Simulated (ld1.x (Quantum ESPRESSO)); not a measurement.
**A TM potential for Sm, from input to tests**

Aim: build the potential from the settings below, then test how well it stands in for the atom: other configurations, scattering, ghost states and the plane-wave cutoff that it needs.

Method: ld1.x (Quantum ESPRESSO) 7.5, PBEsol, scalar-relativistic.

## (1) The atom and the settings

The settings as typed:

```json
{"element": "samarium (Sm, Z = 62)", "type": "norm-conserving Troullier–Martins (Kleinman–Bylander form)", "frozen core": "[Xe]", "valence charge": "8", "reference configuration": "4f6 5d0 6s2 6p0", "partial waves": "6p (bound, empty): rc 3.40 bohr; 5d (bound, empty): rc 2.15 bohr; 4f (bound): rc 0.80 bohr; 6s (bound): rc 3.60 bohr", "local potential": "the s channel", "core correction": "a·sin(br)/r model core, default radius (core density twice the valence density)"}
```

An earlier all-electron run gives the scale for the radii.

All-electron outer shells of the reference configuration (PBEsol, scalar-relativistic, ld1.x):

```json
{"shell": "5s", "level (eV)": "-43.30", "outermost node (bohr)": "0.69", "outermost maximum (bohr)": "1.27"}
{"shell": "5p", "level (eV)": "-23.25", "outermost node (bohr)": "0.74", "outermost maximum (bohr)": "1.43"}
{"shell": "6s", "level (eV)": "-3.60", "outermost node (bohr)": "1.70", "outermost maximum (bohr)": "3.66"}
{"shell": "4f", "level (eV)": "-2.51", "outermost node (bohr)": "–", "outermost maximum (bohr)": "0.61"}
{"shell": "5d", "level (eV)": "-1.70", "outermost node (bohr)": "0.84", "outermost maximum (bohr)": "2.17"}
{"shell": "6p", "level (eV)": "-1.19", "outermost node (bohr)": "2.06", "outermost maximum (bohr)": "4.94"}
```

## (2) Generating the potential

Contents of Sm.in:

```
 &input
   title='Sm', zed=62., rel=1, dft='PBESOL', iswitch=3,
   config='[Xe] 4f6 5d0 6s2 6p0',
   nld=4, rlderiv=3.90, eminld=-2.0, emaxld=5.0, deld=0.02
 /
 &inputp
   pseudotype=2, tm=.true., lloc=0,
   nlcc=.true.,
   file_pseudopw='Sm.UPF', file_wfcaegen='ae.wfc', file_wfcncgen='nc.wfc', file_beta='beta', file_chi='chi'
 /
4
6P  2  1   0.00   0.00  3.40  3.40  0.0
5D  3  2   0.00   0.00  2.15  2.15  0.0
4F  4  3   6.00   0.00  0.80  0.80  0.0
6S  1  0   2.00   0.00  3.60  3.60  0.0
 &test
   configts(1)='4f6 5d0 6s2 6p0'
 /
```

On the command line:

```bash
$ ld1.x < Sm.in > Sm.out
```

The output, Sm.out (without the banner and most projector matrices):

```text
     Program LD1 v.7.5
     --------------------------- All-electron run ----------------------------

     Sm
     scalar relativistic calculation

     atomic number is 62.00
     dft =PBESOL   lsd =0 sic =0 latt =0  beta=0.20 tr2=1.0E-14
     Exchange-correlation= PBESOL
                           (   1   4  10   8   0   0   0)
     mesh =1259 r(mesh) =  99.27220 a.u. xmin = -7.00 dx = 0.01250
     1 Ry =  13.60569312 eV, c = 137.03599908

     n l     nl                  e(Ry)          e(Ha)          e(eV)
     1 0     1S 1( 2.00)     -3429.4609     -1714.7305    -46660.1929
     2 0     2S 1( 2.00)      -560.4290      -280.2145     -7625.0243
     2 1     2P 1( 6.00)      -499.9710      -249.9855     -6802.4517
     3 0     3S 1( 2.00)      -122.7710       -61.3855     -1670.3848
     3 1     3P 1( 6.00)      -103.8747       -51.9373     -1413.2867
     4 0     4S 1( 2.00)       -24.3776       -12.1888      -331.6737
     4 1     4P 1( 6.00)       -18.1675        -9.0837      -247.1809
     3 2     3D 1(10.00)       -78.2849       -39.1424     -1065.1201
     5 0     5S 1( 2.00)        -3.1824        -1.5912       -43.2991
     5 1     5P 1( 6.00)        -1.7085        -0.8543       -23.2454
     4 2     4D 1(10.00)        -9.4584        -4.7292      -128.6883
     4 3     4F 1( 6.00)        -0.1844        -0.0922        -2.5083
     5 2     5D 1( 0.00)        -0.1249        -0.0624        -1.6991
     6 0     6S 1( 2.00)        -0.2646        -0.1323        -3.6004
     6 1     6P 1( 0.00)        -0.0876        -0.0438        -1.1916

     final scf error:  2.8E-15 reached in  29 iterations

     Etot =  -20847.073605 Ry,  -10423.536802 Ha, -283638.885979 eV

     Ekin =   22284.230085 Ry,   11142.115042 Ha,  303192.396016 eV
     Encl =  -50759.764611 Ry,  -25379.882306 Ha, -690621.780299 eV
     Eh   =    8091.569994 Ry,    4045.784997 Ha,  110091.418222 eV
     Exc  =    -463.109072 Ry,    -231.554536 Ha,   -6300.919916 eV

     normalization and overlap integrals

     s(1S/1S) =  1.000000  <r> =   0.0227  <r2> =    0.0007  r(max) =   0.0144
     s(2S/2S) =  1.000000  <r> =   0.0970  <r2> =    0.0111  r(max) =   0.0819
     s(2P/2P) =  1.000000  <r> =   0.0855  <r2> =    0.0089  r(max) =   0.0662
     s(3S/3S) =  1.000000  <r> =   0.2550  <r2> =    0.0743  r(max) =   0.2341
     s(3P/3P) =  1.000000  <r> =   0.2534  <r2> =    0.0744  r(max) =   0.2283
     s(4S/4S) =  1.000000  <r> =   0.5793  <r2> =    0.3787  r(max) =   0.5408
     s(4P/4P) =  1.000000  <r> =   0.6134  <r2> =    0.4280  r(max) =   0.5615
     s(3D/3D) =  1.000000  <r> =   0.2310  <r2> =    0.0628  r(max) =   0.1869
     s(5S/5S) =  1.000000  <r> =   1.4093  <r2> =    2.2363  r(max) =   1.2654
     s(5P/5P) =  1.000000  <r> =   1.6611  <r2> =    3.1422  r(max) =   1.4339
     s(4D/4D) =  1.000000  <r> =   0.6709  <r2> =    0.5225  r(max) =   0.5903
     s(4F/4F) =  1.000000  <r> =   1.0190  <r2> =    1.4706  r(max) =   0.6129
     s(5D/5D) =  1.000000  <r> =   3.3263  <r2> =   13.9297  r(max) =   2.1660
     s(6S/6S) =  1.000000  <r> =   4.2999  <r2> =   20.9977  r(max) =   3.6615
     s(6P/6P) =  1.000000  <r> =   5.9959  <r2> =   41.4113  r(max) =   4.9425

     ------------------------ End of All-electron run ------------------------

     --------------------- Generating NC pseudopotential ---------------------

      Generating local pot.: lloc=0, matching radius rcloc =   3.6000

      Computing core charge for nlcc:

       r > 2.55 : true rho core
       r < 2.55 : rho core = a sin(br)/r    a=   1.14  b=   1.07

      Integrated core pseudo-charge :   3.42

      Wfc   6P  rcut= 3.397  Using Troullier-Martins method

      Wfc   5D  rcut= 2.166  Using Troullier-Martins method

      Wfc   4F  rcut= 0.797  Using Troullier-Martins method

     ------------------- End of pseudopotential generation -------------------

     [... the all-electron block is printed once more ...]


     Computing logarithmic derivative in   3.92213

       Warning: n=4, l=3 expected 0 nodes, found 1
       Setting wfc to zero for this iteration
       (This warning will only be printed once per wavefunction)

     Computing logarithmic derivative in   3.92213
     Computing the partial wave expansion
       no projector for channel:   0
     R is outside the sphere for l=    1 j= 0.00
     R is outside the sphere for l=    2 j= 0.00
     R is outside the sphere for l=    3 j= 0.00

     ---------------------- Testing the pseudopotential ----------------------

     Sm
     scalar relativistic calculation

     atomic number is 62.00   valence charge is  8.00
     dft =PBESOL   lsd =0 sic =0 latt =0  beta=0.20 tr2=1.0E-14
     mesh =1259 r(mesh) =  99.27220 xmin = -7.00 dx = 0.01250

     n l     nl             e AE (Ry)        e PS (Ry)    De AE-PS (Ry)
     4 3     4F   1( 6.00)       -0.18435       -0.18385       -0.00050
     3 2     5D   1( 0.00)       -0.12488       -0.12488       -0.00000
     1 0     6S   1( 2.00)       -0.26463       -0.26463        0.00000
     2 1     6P   1( 0.00)       -0.08758       -0.08758       -0.00000

     eps = 3.7E-15  iter = 11

     Etot =  -20847.073605 Ry,  -10423.536802 Ha, -283638.885979 eV
     Etotps =   -42.388823 Ry,     -21.194412 Ha,    -576.729324 eV

     Ekin =     181.927922 Ry,      90.963961 Ha,    2475.255477 eV
     Encl =     -63.169398 Ry,     -31.584699 Ha,    -859.463446 eV
     Ehrt =      40.837848 Ry,      20.418924 Ha,     555.627222 eV
     Ecxc =     -11.674329 Ry,      -5.837164 Ha,    -158.837334 eV
     (Ecc =      -2.034550 Ry,      -1.017275 Ha,     -27.681461 eV)
     Epseu=    -190.310866 Ry,     -95.155433 Ha,   -2589.311243 eV

     ---------------------- End of pseudopotential test ----------------------
```

It took 2 s on 1 thread of Neoverse-V1, shared host. (Generation and the later configuration tests together.)

Partial waves on a coarse radial grid (AE all-electron, PS pseudo):

| r (bohr) | 4f AE | 4f PS | 6p AE | 6p PS |
| --- | --- | --- | --- | --- |
| 0.180 | 0.2570 | 0.1234 | -0.0702 | 0.0038 |
| 0.360 | 0.7668 | 0.7570 | 0.0624 | 0.0144 |
| 0.540 | 0.9884 | 1.0233 | 0.0947 | 0.0303 |
| 0.720 | 0.9804 | 0.9808 | 0.0012 | 0.0490 |
| 0.900 | 0.8823 | 0.8823 | -0.1004 | 0.0679 |
| 1.080 | 0.7645 | 0.7645 | -0.1631 | 0.0846 |
| 1.260 | 0.6530 | 0.6530 | -0.1826 | 0.0980 |
| 1.440 | 0.5550 | 0.5550 | -0.1681 | 0.1080 |
| 1.620 | 0.4714 | 0.4714 | -0.1312 | 0.1155 |
| 1.800 | 0.4012 | 0.4012 | -0.0811 | 0.1224 |
| 1.980 | 0.3424 | 0.3424 | -0.0247 | 0.1306 |
| 2.160 | 0.2933 | 0.2933 | 0.0331 | 0.1418 |
| 2.340 | 0.2524 | 0.2524 | 0.0896 | 0.1579 |
| 2.520 | 0.2181 | 0.2181 | 0.1430 | 0.1800 |
| 2.700 | 0.1895 | 0.1895 | 0.1923 | 0.2084 |
| 2.880 | 0.1654 | 0.1654 | 0.2371 | 0.2421 |
| 3.060 | 0.1451 | 0.1451 | 0.2774 | 0.2781 |
| 3.240 | 0.1279 | 0.1279 | 0.3131 | 0.3131 |
| 3.420 | 0.1133 | 0.1133 | 0.3443 | 0.3443 |
| 3.600 | 0.1007 | 0.1007 | 0.3712 | 0.3712 |
| 3.780 | 0.0898 | 0.0898 | 0.3939 | 0.3939 |
| 3.960 | 0.0803 | 0.0803 | 0.4126 | 0.4126 |
| 4.140 | 0.0720 | 0.0720 | 0.4276 | 0.4276 |
| 4.320 | 0.0647 | 0.0647 | 0.4390 | 0.4390 |
| 4.500 | 0.0583 | 0.0583 | 0.4470 | 0.4470 |
| 4.680 | 0.0526 | 0.0526 | 0.4521 | 0.4521 |

## (3) Testing the new file in other configurations

Contents of Sm.test.in:

```
 &input
   title='Sm', zed=62., rel=1, dft='PBESOL', iswitch=2,
   config='[Xe] 4f6 5d0 6s2 6p0'
 /
 &test
   file_pseudo='Sm.UPF', nconf=8,
   configts(1)='4f6 5d0 6s2 6p0',
   configts(2)='4f6 5d0 6s1 6p0',
   configts(3)='4f6 5d0 6s0 6p0',
   configts(4)='4f5 5d0 6s0 6p0',
   configts(5)='4f6 5d0 6s1 6p1',
   configts(6)='4f5 5d1 6s2 6p0',
   configts(7)='4f4 5d0 6s0 6p0',
   configts(8)='4f5 5d0 6s2 6p0'
 /
```

On the command line:

```bash
$ ld1.x < Sm.test.in > Sm.test.out
```

Sm.test.out, the pseudopotential blocks, each with the warnings that came before it:

```text
     Warning: n=4, l=3 expected 0 nodes, found 1
     ---------------------- Testing the pseudopotential ----------------------

     Sm
     scalar relativistic calculation

     atomic number is 62.00   valence charge is  8.00
     dft =PBESOL   lsd =0 sic =0 latt =0  beta=0.20 tr2=1.0E-14
     mesh =1259 r(mesh) =  99.27220 xmin = -7.00 dx = 0.01250

     n l     nl             e AE (Ry)        e PS (Ry)    De AE-PS (Ry)
     4 3     4F   1( 6.00)       -0.18435       -0.18385       -0.00050
     3 2     5D   1( 0.00)       -0.12488       -0.12488       -0.00000
     1 0     6S   1( 2.00)       -0.26463       -0.26463        0.00000
     2 1     6P   1( 0.00)       -0.08758       -0.08758       -0.00000

     eps = 9.7E-15  iter = 10

     Etot =  -20847.073605 Ry,  -10423.536802 Ha, -283638.885978 eV
     Etotps =   -42.388823 Ry,     -21.194412 Ha,    -576.729322 eV

     Ekin =     181.927923 Ry,      90.963961 Ha,    2475.255486 eV
     Encl =     -63.169398 Ry,     -31.584699 Ha,    -859.463448 eV
     Ehrt =      40.837848 Ry,      20.418924 Ha,     555.627225 eV
     Ecxc =     -11.674329 Ry,      -5.837164 Ha,    -158.837334 eV
     (Ecc =      -2.034550 Ry,      -1.017275 Ha,     -27.681461 eV)
     Epseu=    -190.310867 Ry,     -95.155433 Ha,   -2589.311251 eV

     ---------------------- End of pseudopotential test ----------------------

     ---------------------- Testing the pseudopotential ----------------------

     Sm
     [...]
     n l     nl             e AE (Ry)        e PS (Ry)    De AE-PS (Ry)
     4 3     4F   1( 6.00)       -0.63325       -0.62973       -0.00352
     3 2     5D   1( 0.00)       -0.53032       -0.53168        0.00136
     1 0     6S   1( 1.00)       -0.61850       -0.61995        0.00145
     2 1     6P   1( 0.00)       -0.38770       -0.38860        0.00091

     eps = 3.7E-15  iter =  9

     Etot =  -20846.635297 Ry,  -10423.317649 Ha, -283632.922500 eV
     Etotps =   -41.949886 Ry,     -20.974943 Ha,    -570.757278 eV
     dEtot_ae =       0.438308 Ry
     dEtot_ps =       0.438937 Ry,   Delta E=      -0.000630 Ry

     [...]
     ---------------------- End of pseudopotential test ----------------------

     ---------------------- Testing the pseudopotential ----------------------

     Sm
     [...]
     n l     nl             e AE (Ry)        e PS (Ry)    De AE-PS (Ry)
     4 3     4F   1( 6.00)       -1.15663       -1.16008        0.00345
     3 2     5D   1( 0.00)       -0.99661       -1.00613        0.00952  !
     1 0     6S   1( 0.00)       -1.00026       -1.01049        0.01022  !
     2 1     6P   1( 0.00)       -0.70976       -0.72164        0.01188  !

     eps = 5.7E-15  iter = 11

     Etot =  -20845.827766 Ry,  -10422.913883 Ha, -283621.935472 eV
     Etotps =   -41.137436 Ry,     -20.568718 Ha,    -559.703330 eV
     dEtot_ae =       1.245839 Ry
     dEtot_ps =       1.251387 Ry,   Delta E=      -0.005548 Ry

     [...]
     ---------------------- End of pseudopotential test ----------------------

     ---------------------- Testing the pseudopotential ----------------------

     Sm
     [...]
     n l     nl             e AE (Ry)        e PS (Ry)    De AE-PS (Ry)
     4 3     4F   1( 5.00)       -2.38652       -2.73446        0.34794  !
     3 2     5D   1( 0.00)       -1.79381       -1.87512        0.08131  !
     1 0     6S   1( 0.00)       -1.59950       -1.64794        0.04844  !
     2 1     6P   1( 0.00)       -1.22444       -1.29004        0.06561  !

     eps = 9.1E-15  iter =  7

     Etot =  -20844.072443 Ry,  -10422.036221 Ha, -283598.053092 eV
     Etotps =   -39.215207 Ry,     -19.607603 Ha,    -533.550070 eV
     dEtot_ae =       3.001162 Ry
     dEtot_ps =       3.173616 Ry,   Delta E=      -0.172455 Ry

     [...]
     ---------------------- End of pseudopotential test ----------------------

     ---------------------- Testing the pseudopotential ----------------------

     Sm
     [...]
     n l     nl             e AE (Ry)        e PS (Ry)    De AE-PS (Ry)
     4 3     4F   1( 6.00)       -0.27827       -0.27734       -0.00093
     3 2     5D   1( 0.00)       -0.19537       -0.19669        0.00131
     1 0     6S   1( 1.00)       -0.31609       -0.31667        0.00058
     2 1     6P   1( 1.00)       -0.13109       -0.13090       -0.00019

     eps = 5.3E-15  iter = 11

     Etot =  -20846.892652 Ry,  -10423.446326 Ha, -283636.423994 eV
     Etotps =   -42.207418 Ry,     -21.103709 Ha,    -574.261182 eV
     dEtot_ae =       0.180952 Ry
     dEtot_ps =       0.181405 Ry,   Delta E=      -0.000453 Ry

     [...]
     ---------------------- End of pseudopotential test ----------------------

     BEWARE! Errors in PS-KS equations
     Warning: n=1, l=0 expected 0 nodes, found 2
     Warning: n=2, l=1 expected 0 nodes, found 3
     Warning: n=3, l=2 expected 0 nodes, found 1
     ---------------------- Testing the pseudopotential ----------------------

     Sm
     [...]
     n l     nl             e AE (Ry)        e PS (Ry)    De AE-PS (Ry)
     4 3     4F   1( 5.00)       -0.58784       -0.58784        0.00000
     3 2     5D   1( 1.00)       -0.20293       -0.23350        0.03057  !
     1 0     6S   1( 2.00)       -0.29536       -0.29941        0.00406
     2 1     6P   1( 0.00)       -0.09698       -0.09698        0.00000

     eps = 2.7E-29  iter =  6

     Etot =  -20846.855381 Ry,  -10423.427690 Ha, -283635.916892 eV
     Etotps =    -5.806048 Ry,      -2.903024 Ha,     -78.995314 eV
     dEtot_ae =       0.218224 Ry
     dEtot_ps =      36.582775 Ry,   Delta E=     -36.364551 Ry

     [...]
     ---------------------- End of pseudopotential test ----------------------

     ---------------------- Testing the pseudopotential ----------------------

     Sm
     [...]
     n l     nl             e AE (Ry)        e PS (Ry)    De AE-PS (Ry)
     4 3     4F   1( 4.00)       -3.81597       -4.51838        0.70241  !
     3 2     5D   1( 0.00)       -2.70422       -2.85882        0.15461  !
     1 0     6S   1( 0.00)       -2.27621       -2.42147        0.14527  !
     2 1     6P   1( 0.00)       -1.82327       -1.98515        0.16188  !

     eps = 9.0E-16  iter =  7

     Etot =  -20840.982741 Ry,  -10420.491370 Ha, -283556.015553 eV
     Etotps =   -35.600884 Ry,     -17.800442 Ha,    -484.374700 eV
     dEtot_ae =       6.090864 Ry
     dEtot_ps =       6.787940 Ry,   Delta E=      -0.697076 Ry

     [...]
     ---------------------- End of pseudopotential test ----------------------

     ---------------------- Testing the pseudopotential ----------------------

     Sm
     [...]
     n l     nl             e AE (Ry)        e PS (Ry)    De AE-PS (Ry)
     4 3     4F   1( 5.00)       -1.21578       -1.51432        0.29854  !
     3 2     5D   1( 0.00)       -0.73775       -0.78084        0.04308  !
     1 0     6S   1( 2.00)       -0.73409       -0.73506        0.00097
     2 1     6P   1( 0.00)       -0.46342       -0.46495        0.00153

     eps = 3.5E-15  iter = 12

     Etot =  -20846.396084 Ry,  -10423.198042 Ha, -283629.667842 eV
     Etotps =   -41.572117 Ry,     -20.786058 Ha,    -565.617463 eV
     dEtot_ae =       0.677521 Ry
     dEtot_ps =       0.816707 Ry,   Delta E=      -0.139186 Ry

     [...]
     ---------------------- End of pseudopotential test ----------------------
```

1 test gave no usable energy difference (4f5 5d1 6s2 6p0).

Excitation and ionisation energies from 4f6 5d0 6s2 6p0, with the error of the potential.

```csv
valence configuration,charge,ΔE all-electron (eV),error AE − PS (meV)
4f6 5d0 6s1 6p0,+1,5.963,-8.6
4f6 5d0 6s0 6p0,+2,16.951,-75
4f5 5d0 6s0 6p0,+3,40.833,-2346
4f6 5d0 6s1 6p1,0,2.462,-6.2
4f4 5d0 6s0 6p0,+4,82.870,-9484
4f5 5d0 6s2 6p0,+1,9.218,-1894
```

## (4) Does it scatter like the atom?

Taken from the files of the generation run. The phase is arctan(r·u′/u) with u = r·R, unwrapped, with energies in Ry. A pole is an energy at which the radial function vanishes at the test radius. The pseudo phase is shifted by a multiple of π to meet the all-electron one at the reference energy. Levels narrower than the energy grid can be missing from the poles. The last column is the largest difference on the grid between −1 and +1 Ry.

| channel | radius (bohr) | reference (Ry) | poles AE | poles PS | window around the reference with phases within 0.05 rad (Ry) | largest difference near zero (rad) |
| --- | --- | --- | --- | --- | --- | --- |
| s | 3.92 | -0.26 | 0.69, 4.76 | 0.63, 3.09 | below 1.2 | 0.024 |
| p | 3.92 | -0.09 | -1.69, 1.46 | 1.17 | -1.5 to 0.2 | 0.059 |
| d | 3.92 | -0.12 | 0.16, 2.92 | 0.17, 3.66 | below 0.7 | 0.088 |
| f | 3.92 | -0.18 | -0.17, 1.96 | -0.17, 2.90 | below 0.3 | 0.751 |

Phases (rad) along the scan:

| E (Ry) | f AE | f PS | p AE | p PS |
| --- | --- | --- | --- | --- |
| -2.00 | 1.406 | 1.407 | 1.350 | -1.765 |
| -1.52 | 1.387 | 1.388 | -1.754 | -1.797 |
| -1.04 | 1.359 | 1.361 | -1.836 | -1.851 |
| -0.56 | 1.310 | 1.317 | -1.956 | -1.964 |
| -0.08 | -1.848 | -1.832 | -2.386 | -2.386 |
| 0.40 | -2.084 | -2.006 | -4.091 | -4.151 |
| 0.88 | -3.255 | -2.504 | -4.561 | -4.614 |
| 1.36 | -4.459 | -4.011 | -4.695 | -4.762 |
| 1.84 | -4.680 | -4.486 | -4.775 | -4.887 |
| 2.32 | -4.798 | -4.627 | -4.859 | -5.139 |
| 2.80 | -4.957 | -4.700 | -5.015 | -6.500 |
| 3.28 | -5.827 | -4.754 | -5.812 | -7.489 |
| 3.76 | -7.531 | -4.808 | -7.440 | -7.674 |
| 4.24 | -7.734 | -4.883 | -7.685 | -7.748 |
| 4.72 | -7.810 | -5.053 | -7.769 | -7.791 |

## (5) Plane-wave convergence, by spherical Bessel functions

This step uses the generator's waves and projectors in a separate script. Basis: spherical Bessel functions vanishing at 20 bohr, q² up to the cutoff; potential fixed at the reference.

All-electron valence levels (Ry): 6p -0.0876, 5d -0.1249, 4f -0.1844, 6s -0.2646. The lowest levels of each channel (Ry) by cutoff; the last column sums, over occupied levels, occupation times the distance from the level at 400 Ry. A positive value at high cutoff is not a bound level.

| cutoff (Ry) | p #1 | d #1 | f #1 | s #1 | Σ f·Δε (mRy) |
| --- | --- | --- | --- | --- | --- |
| 8 | -0.0863 | -0.0887 | 0.0934 | -0.2644 | 1648.9 |
| 25 | -0.0875 | -0.1249 | 0.0934 | -0.2646 | 1648.4 |
| 50 | -0.0875 | -0.1249 | 0.0934 | -0.2646 | 1648.4 |
| 100 | -0.0875 | -0.1249 | 0.0934 | -0.2646 | 1648.4 |
| 180 | -0.0875 | -0.1249 | 0.0933 | -0.2646 | 1648.3 |
| 400 | -0.0875 | -0.1249 | -0.1814 | -0.2646 | 0.0 |

The sum stays within 10 mRy only somewhere over 300 Ry and within 1 mRy only somewhere over 300 Ry. The sum leaves out empty levels, which can need more. Ghost test: no level below the all-electron spectrum of its channel (p, d, f, s tested).

## (6) Outcome

| quantity | value |
| --- | --- |
| cutoffs for 10 and 1 mRy, occupied levels | over 300 Ry and over 300 Ry |
| bound ghosts | none found |
| largest test error (AE − PS) | -9484 meV, for 4f4 5d0 6s0 6p0 (1 test unsolved) |
| largest phase difference near zero energy, channels read | 0.751 rad |

The worst unpolarised test, 4f4 5d0 6s0 6p0, is off by 9484 meV on 82.9 eV; by total energies transferability rates as poor. That test lies far up in energy; among those under 40 eV, nearer to bonding, the largest error is 1894 meV. Of the tests 1 gave no usable energy difference, which is a warning in itself. The potential is very hard: the looser tolerance needs over 300 Ry. The slowest occupied level is 4f: taken alone it needs over 300 Ry to come within 1 mRy, against 8 Ry for 6s. The Bessel-basis test finds no level below the valence levels. Of the channels read, f scatters worst near zero energy, by up to 0.75 rad. All of this concerns the isolated atom, not yet a solid.
